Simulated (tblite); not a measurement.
# GFN2-xTB run of CH8AlNS (SMILES [NH3+][AlH2-][CH2]S)

What is the adiabatic ionisation energy of CH8AlNS at GFN2-xTB? Input form: an ASE script.

The calculation is run with tblite 0.8.0.

4 further runs of the same task are left out: 4 set aside as unsound or not needed.

**1. Starting point**

CH8AlNS has 12 atoms, charge 0, and is taken as a singlet. SMILES: `[NH3+][AlH2-][CH2]S`. The shape comes from GFN2-xTB, which is rough for such elements, and wasn't checked as a minimum. This is one conformer, not always the lowest. The run starts from this shape.

Bond lengths: N1–Al2 2.055 Å, Al2–C3 2.033 Å, C3–S4 1.846 Å, N1–H5 1.026 Å, N1–H6 1.018 Å, N1–H7 1.019 Å, Al2–H8 1.566 Å, Al2–H9 1.547 Å, C3–H10 1.096 Å, C3–H11 1.097 Å, S4–H12 1.336 Å. Some angles: N1–Al2–C3 96.0°, Al2–C3–S4 101.6°, N1–Al2–H8 98.5°, N1–Al2–H9 102.1°, C3–Al2–H8 113.7°, C3–Al2–H9 118.4°, Al2–N1–H5 104.0°, Al2–N1–H6 115.0°, Al2–N1–H7 113.0°, Al2–C3–H10 120.9°.

**2. A geometry optimisation at GFN2-xTB**

File calc.py:

```python
import json
import numpy as np
from ase.io.zmatrix import parse_zmatrix
from tblite.ase import TBLite
from ase.units import Debye
from ase.optimize import FIRE2

system = parse_zmatrix("""
N
Al 1 2.054841
C 2 2.033298 1 95.96572
S 3 1.846493 2 101.59241 1 -57.35655
H 1 1.02616 2 104.04295 3 39.53438
H 1 1.01753 5 108.27155 4 -134.42071
H 1 1.018557 6 108.17303 5 116.88276
H 2 1.565962 3 113.68334 4 44.6891
H 2 1.546816 8 120.80385 1 109.66227
H 3 1.096165 4 106.04977 5 169.15394
H 3 1.096782 10 105.39159 4 -109.59921
H 4 1.335774 3 96.27822 10 85.43607
""")
start = system.get_positions()

system.calc = TBLite(method="GFN2-xTB", multiplicity=1, verbosity=0)
opt = FIRE2(system, trajectory="opt.traj", logfile="-")
done = opt.run(fmax=0.05, steps=500)
print("converged:", done, "after", opt.nsteps, "steps")
print(f"Energy: {system.get_potential_energy():.6f} eV")
print(f"Dipole: {np.linalg.norm(system.get_dipole_moment()) / Debye:.4f} D")
print("Charges:", np.round(system.get_charges(), 4))
print("Final positions (angstrom):")
for a in system:
    print(f"{a.symbol:<2} {a.x:12.6f} {a.y:12.6f} {a.z:12.6f}")
print(f"largest displacement {np.linalg.norm(system.positions - start, axis=1).max():.4f} angstrom")
json.dump(dict(energy=system.get_potential_energy(), forces=system.get_forces().tolist(), dipole=system.get_dipole_moment().tolist(), charges=system.get_charges().tolist(),
               symbols=system.get_chemical_symbols(), start=start.tolist(), final=system.positions.tolist(), success=bool(done)), open("results.json", "w"))
```

Run with:

```console
$ python calc.py
```

Standard output:

```text
Step     Time          Energy          fmax
FIRE2:    0 hh:mm:ss     -366.022552        0.021996
converged: True after 0 steps
Energy: -366.022552 eV
Dipole: 4.4207 D
Charges: [-0.3067  0.3064 -0.1209 -0.3333  0.2289  0.2062  0.2103 -0.1965 -0.2096
  0.0217  0.0314  0.162 ]
Final positions (angstrom):
N      0.000000     0.000000     0.000000
Al     2.054841     0.000000     0.000000
C      2.266169     2.022286     0.000000
S      1.334318     2.492734    -1.523112
H     -0.248997     0.767766    -0.633672
H     -0.429783    -0.853757    -0.348932
H     -0.397180     0.204440     0.915375
H      2.287123    -0.656716    -1.402500
H      2.379439    -0.772755     1.300048
H      3.255177     2.485412    -0.094631
H      1.759268     2.578764     0.797694
H      1.794130     1.499159    -2.288406
largest displacement 0.0000 angstrom
```

It took 0.42 s on 1 thread of Intel Xeon 6975P-C (Granite Rapids), shared host.

**3. The doublet cation**

File script.py:

```python
import json
import numpy as np
from ase.io.zmatrix import parse_zmatrix
from tblite.ase import TBLite
from ase.units import kJ, mol as mol_
from ase.units import Debye
from ase.optimize import FIRE2

mol = parse_zmatrix("""
N
Al 1 2.054841
C 2 2.033298 1 95.96572
S 3 1.846493 2 101.59241 1 -57.35655
H 1 1.02616 2 104.04295 3 39.53438
H 1 1.01753 5 108.27155 4 -134.42071
H 1 1.018557 6 108.17303 5 116.88276
H 2 1.565962 3 113.68334 4 44.6891
H 2 1.546816 8 120.80385 1 109.66227
H 3 1.096165 4 106.04977 5 169.15394
H 3 1.096782 10 105.39159 4 -109.59921
H 4 1.335774 3 96.27822 10 85.43607
""")
start = mol.get_positions()

mol.calc = TBLite(method="GFN2-xTB", charge=1, multiplicity=2, verbosity=0)
opt = FIRE2(mol, trajectory="opt.traj", logfile="-")
done = opt.run(fmax=0.05, steps=500)
print("converged:", done, "after", opt.nsteps, "steps")
print(f"Energy: {mol.get_potential_energy() / (kJ / mol_):.6f} kJ/mol")
print(f"Dipole: {np.linalg.norm(mol.get_dipole_moment()) / Debye:.4f} D")
for a, q in zip(mol, mol.get_charges()):
    print(f"{a.symbol}{a.index + 1} {q:+.4f}")
print("Final positions (angstrom):")
for a in mol:
    print(f"{a.symbol:<2} {a.x:12.6f} {a.y:12.6f} {a.z:12.6f}")
print(f"largest displacement {np.linalg.norm(mol.positions - start, axis=1).max():.4f} angstrom")
json.dump(dict(energy=mol.get_potential_energy(), forces=mol.get_forces().tolist(), dipole=mol.get_dipole_moment().tolist(), charges=mol.get_charges().tolist(),
               symbols=mol.get_chemical_symbols(), start=start.tolist(), final=mol.positions.tolist(), success=bool(done)), open("results.json", "w"))
```

Run with:

```console
$ python script.py
```

Standard output:

```text
Step     Time          Energy          fmax
FIRE2:    0 hh:mm:ss     -353.414554        1.446808
FIRE2:    1 hh:mm:ss     -353.454127        1.136830
FIRE2:    2 hh:mm:ss     -353.499884        0.573612
FIRE2:    3 hh:mm:ss     -353.525208        0.461956
FIRE2:    4 hh:mm:ss     -353.540771        0.599979
FIRE2:    5 hh:mm:ss     -353.560663        0.324355
FIRE2:    6 hh:mm:ss     -353.578954        0.320206
FIRE2:    7 hh:mm:ss     -353.597251        0.339399
FIRE2:    8 hh:mm:ss     -353.618085        0.339946
FIRE2:    9 hh:mm:ss     -353.638801        0.243181
FIRE2:   10 hh:mm:ss     -353.656417        0.224401
FIRE2:   11 hh:mm:ss     -353.673779        0.202018
FIRE2:   12 hh:mm:ss     -353.689497        0.186813
FIRE2:   13 hh:mm:ss     -353.704142        0.170505
FIRE2:   14 hh:mm:ss     -353.718299        0.161193
FIRE2:   15 hh:mm:ss     -353.730762        0.147434
FIRE2:   16 hh:mm:ss     -353.742231        0.134819
FIRE2:   17 hh:mm:ss     -353.752700        0.123447
FIRE2:   18 hh:mm:ss     -353.761886        0.254529
FIRE2:   19 hh:mm:ss     -353.769113        0.333343
FIRE2:   20 hh:mm:ss     -353.776547        0.128452
FIRE2:   21 hh:mm:ss     -353.782542        0.089306
FIRE2:   22 hh:mm:ss     -353.788556        0.119551
FIRE2:   23 hh:mm:ss     -353.793164        0.285293
FIRE2:   24 hh:mm:ss     -353.798681        0.331729
FIRE2:   25 hh:mm:ss     -353.803604        0.256844
FIRE2:   26 hh:mm:ss     -353.807105        0.348896
FIRE2:   27 hh:mm:ss     -353.807546        0.095250
FIRE2:   28 hh:mm:ss     -353.807794        0.064135
FIRE2:   29 hh:mm:ss     -353.807803        0.064042
FIRE2:   30 hh:mm:ss     -353.807844        0.064011
FIRE2:   31 hh:mm:ss     -353.807904        0.063964
FIRE2:   32 hh:mm:ss     -353.807981        0.063902
FIRE2:   33 hh:mm:ss     -353.808077        0.063825
FIRE2:   34 hh:mm:ss     -353.808191        0.063732
FIRE2:   35 hh:mm:ss     -353.808324        0.063621
FIRE2:   36 hh:mm:ss     -353.808474        0.063493
FIRE2:   37 hh:mm:ss     -353.808642        0.063346
FIRE2:   38 hh:mm:ss     -353.808828        0.063181
FIRE2:   39 hh:mm:ss     -353.809030        0.063000
FIRE2:   40 hh:mm:ss     -353.809250        0.062802
FIRE2:   41 hh:mm:ss     -353.809486        0.062586
FIRE2:   42 hh:mm:ss     -353.809737        0.062358
FIRE2:   43 hh:mm:ss     -353.810005        0.062117
FIRE2:   44 hh:mm:ss     -353.810288        0.061854
FIRE2:   45 hh:mm:ss     -353.810585        0.061573
FIRE2:   46 hh:mm:ss     -353.810897        0.061265
FIRE2:   47 hh:mm:ss     -353.811222        0.060936
FIRE2:   48 hh:mm:ss     -353.811561        0.060577
FIRE2:   49 hh:mm:ss     -353.811913        0.060196
FIRE2:   50 hh:mm:ss     -353.812315        0.059742
FIRE2:   51 hh:mm:ss     -353.812774        0.059211
FIRE2:   52 hh:mm:ss     -353.813299        0.058580
FIRE2:   53 hh:mm:ss     -353.813898        0.057842
FIRE2:   54 hh:mm:ss     -353.814581        0.056968
FIRE2:   55 hh:mm:ss     -353.815359        0.055939
FIRE2:   56 hh:mm:ss     -353.816242        0.054726
FIRE2:   57 hh:mm:ss     -353.817240        0.053297
FIRE2:   58 hh:mm:ss     -353.818363        0.051622
FIRE2:   59 hh:mm:ss     -353.819618        0.049646
converged: True after 59 steps
Energy: -34138.403629 kJ/mol
Dipole: 6.3949 D
N1 -0.3024
Al2 +0.3649
C3 -0.1128
S4 +0.0980
H5 +0.2475
H6 +0.2484
H7 +0.2566
H8 -0.1267
H9 -0.1081
H10 +0.1160
H11 +0.1174
H12 +0.2013
Final positions (angstrom):
N     -0.118258    -0.085465     0.033799
Al     1.894794    -0.023454    -0.006238
C      2.268858     2.083031    -0.103969
S      1.416280     2.601444    -1.536532
H     -0.672564     0.537959    -0.563013
H     -0.398771    -1.038422    -0.221704
H     -0.451243     0.055147     0.996109
H      2.328128    -0.570014    -1.380690
H      2.338519    -0.517564     1.372684
H      3.353141     2.125575    -0.197276
H      1.911969     2.623969     0.771382
H      2.183652     1.975127    -2.442688
largest displacement 0.6341 angstrom
```

Wall time 0.66 s (1 thread of Intel Xeon 6975P-C (Granite Rapids), shared host).

Step by step:

| step | energy from the first frame kept (eV) | largest force (eV/Å) |
| --- | --- | --- |
| 0 | 0.0000 | 1.4468 |
| 3 | -0.1107 | 0.4620 |
| 6 | -0.1644 | 0.3202 |
| 9 | -0.2242 | 0.2432 |
| 12 | -0.2749 | 0.1868 |
| 15 | -0.3162 | 0.1474 |
| 18 | -0.3473 | 0.2545 |
| 21 | -0.3680 | 0.0893 |
| 24 | -0.3841 | 0.3317 |
| 27 | -0.3930 | 0.0953 |
| 30 | -0.3933 | 0.0640 |
| 33 | -0.3935 | 0.0638 |
| 36 | -0.3939 | 0.0635 |
| 39 | -0.3945 | 0.0630 |
| 42 | -0.3952 | 0.0624 |
| 45 | -0.3960 | 0.0616 |
| 48 | -0.3970 | 0.0606 |
| 51 | -0.3982 | 0.0592 |
| 54 | -0.4000 | 0.0570 |
| 57 | -0.4027 | 0.0533 |
| 59 | -0.4051 | 0.0496 |

After the run. Bond lengths: N1–Al2 2.014 Å, Al2–C3 2.142 Å, C3–S4 1.746 Å, N1–H5 1.026 Å, N1–H6 1.026 Å, N1–H7 1.028 Å, Al2–H8 1.541 Å, Al2–H9 1.531 Å, C3–H10 1.089 Å, C3–H11 1.089 Å, S4–H12 1.342 Å. Some angles: N1–Al2–C3 101.9°, Al2–C3–S4 104.1°, N1–Al2–H8 106.7°, N1–Al2–H9 105.2°, C3–Al2–H8 105.0°, C3–Al2–H9 107.9°, Al2–N1–H5 120.6°, Al2–N1–H6 107.3°, Al2–N1–H7 109.8°, Al2–C3–H10 102.5°.

**4. What came out**

Level: GFN2-xTB.

| quantity | value |
| --- | --- |
| singlet CH8AlNS: total energy at the end | -13.45108 Eh |
| singlet CH8AlNS: dipole moment | 4.42 D |
| doublet cation: total energy at the end | -13.00263 Eh |
| adiabatic ionisation energy (to the doublet cation, no zero-point term) | 12.203 eV |

No empirical shift is applied, and without it xTB methods put this difference several eV too high. The adiabatic ionisation energy (to the doublet cation, no zero-point term) is 12.20 eV (281 kcal/mol). The optimisation (doublet cation) took 59 steps and changed the energy by -0.405 eV. Mulliken charges (doublet cation) run from -0.30 on N1 to +0.36 on Al2.
